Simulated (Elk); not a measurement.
**TiP5 in Elk: the effect of functional**

TiP5:

```xyz
6
Lattice="0.0000 3.5329 3.5329 3.5329 0.0000 3.5329 3.5329 3.5329 0.0000" Properties=species:S:1:pos:R:3 pbc="T T T"
Ti    0.0000    0.0000    0.0000
P     1.7665    1.7665    1.7665
P     4.4108    4.4108    4.4108
P     4.4108    2.6551    2.6551
P     2.6551    2.6551    4.4108
P     2.6551    4.4108    2.6551
```

The cell was built by a generator and needn't be a form met in nature.

Alike in all runs:

- Program: Elk 11.2.3 (patched build)
- Task: band structure
- Potentials or basis: APW+lo
- rgkmax: 8
- k mesh: 6 × 6 × 6
- Occupations: fermi-dirac, width 0.05 eV
- Spin: no spin polarisation

| functional | largest force (eV/Å) |
| --- | --- |
| LDA | 0.07 |
| PBEsol | 0.06 |
| RPBE | ? |
| BLYP | 0.05 |

Q: What does the run with functional RPBE give?

A: Largest force 0.03 eV/Å.

Caveats: some core charge leaks from the spheres; forces at this basis size can be off by some per cent (some runs).

Runs at the PBE level aren't shown here.

Wall time of the runs with 6 atoms in the input: LDA band structure, 69 s; RPBE band structure, 76 s; PBEsol band structure, 89 s; BLYP band structure, 2.6 min. They ran on 8 threads of Arm Neoverse V2. The times give a sense of scale, and aren't a controlled comparison. The hosts were shared with other jobs.
